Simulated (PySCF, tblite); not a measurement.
# C₄H₄BrOP: geometry, infrared bands and NMR shifts

What infrared bands and NMR shifts should C₄H₄BrOP (`Cc1cpc(Br)o1`) show?

Computed with tblite 0.8.0 and PySCF 2.14.0, with density-fitted response routines of our own, on a single molecule in the gas phase. Atoms are numbered from 0 throughout.

## 1. The starting structure

11 atoms, charge 0, multiplicity 1; geometry from: force field or distance geometry start.

Bonds of the start (Å): C0–C1 1.47, C1–C2 1.39, C2–P3 1.84, P3–C4 1.86, C4–Br5 1.92, C4–O6 1.37, O6–C1 1.37, C0–H7 1.09, C0–H8 1.10, C0–H9 1.10, C2–H10 1.09.

## 2. Optimising the geometry with GFN2-xTB

The job: settings as JSON, then the geometry in Å.

```
{"job": {"kind": "relax", "xc": "GFN2-xTB", "basis": "xTB"}, "charge": 0, "multiplicity": 1}
C     -1.557200    -0.736200     0.011500
C     -0.287800    -0.001900     0.145600
C     -0.007700     1.334600     0.392900
P      1.779400     1.765200     0.478800
C      1.979400    -0.057600     0.186900
Br     3.716200    -0.856800     0.064900
O      0.833600    -0.787400     0.033400
H     -1.620900    -1.204300    -0.967000
H     -2.412200    -0.056900     0.117700
H     -1.656500    -1.510100     0.783800
H     -0.760900     2.114000     0.510400
```

Run with:

```sh
> OMP_NUM_THREADS=1 python probes_run.py task.json out
```

This one command runs all jobs of the session in turn.

**Question.** This job is followed by: GFN2-xTB harmonic vibrations, gas phase; GIAO PBE0/pcSseg-1 NMR shielding, non-relativistic, gas phase. Predict these results of the whole session: strongest single infrared mode (GFN2-xTB); zero-point energy (GFN2-xTB); 13C shifts against TMS (PBE0/pcSseg-1); 1H shifts against TMS (PBE0/pcSseg-1, means over atoms taken as alike); 31P shifts against H3PO4 (PBE0/pcSseg-1); 79Br shifts against HBr (PBE0/pcSseg-1); 17O shifts against H2O (PBE0/pcSseg-1).

The runs gave:

| quantity | value |
| --- | --- |
| strongest single infrared mode (GFN2-xTB) | 1203 cm⁻¹, 56 km/mol |
| zero-point energy (GFN2-xTB) | 44.1 kcal/mol |
| 13C shifts against TMS (PBE0/pcSseg-1) | 189.5, 165.6, 130.1, 19.1 ppm |
| 1H shifts against TMS (PBE0/pcSseg-1, means over atoms taken as alike) | 6.84, 2.55 ppm |
| 31P shifts against H3PO4 (PBE0/pcSseg-1) | 139.1 ppm |
| 79Br shifts against HBr (PBE0/pcSseg-1) | 692 ppm |
| 17O shifts against H2O (PBE0/pcSseg-1) | 375.3 ppm |

In words: Over 18 steps the energy fell by 0.502 eV; of the close pairs, P3–C4 changed most, 1.857 to 1.718 Å. All 27 modes are real, so the xTB geometry is a minimum. The strongest single mode, at 1203 cm⁻¹, moves mainly C4 and O6. Unscaled tight-binding wavenumbers are off by several per cent, some by more. Its intensities can rank the bands wrongly. C4 stands next to heavy halogen, whose spin-orbit shielding this run leaves out, so the computed shift lies too far downfield, most of all for carbon beside Br or I. At PBE0/pcSseg-1: Shielding is most anisotropic at Br5 (span 1620 ppm, paramagnetic term -1190 ppm). NICS(1)zz of -22 ppm above the planar ring from C1 marks a diatropic (aromatic) ring current. Spin-orbit coupling is left out, which matters for shieldings and couplings at and beside the heavy atoms.

Wall time with 11 atoms in the input: PBE0/pcSseg-1 NMR shielding in PySCF, 19 s, on one thread of Arm Neoverse V2. The hosts were shared, so times are rough.
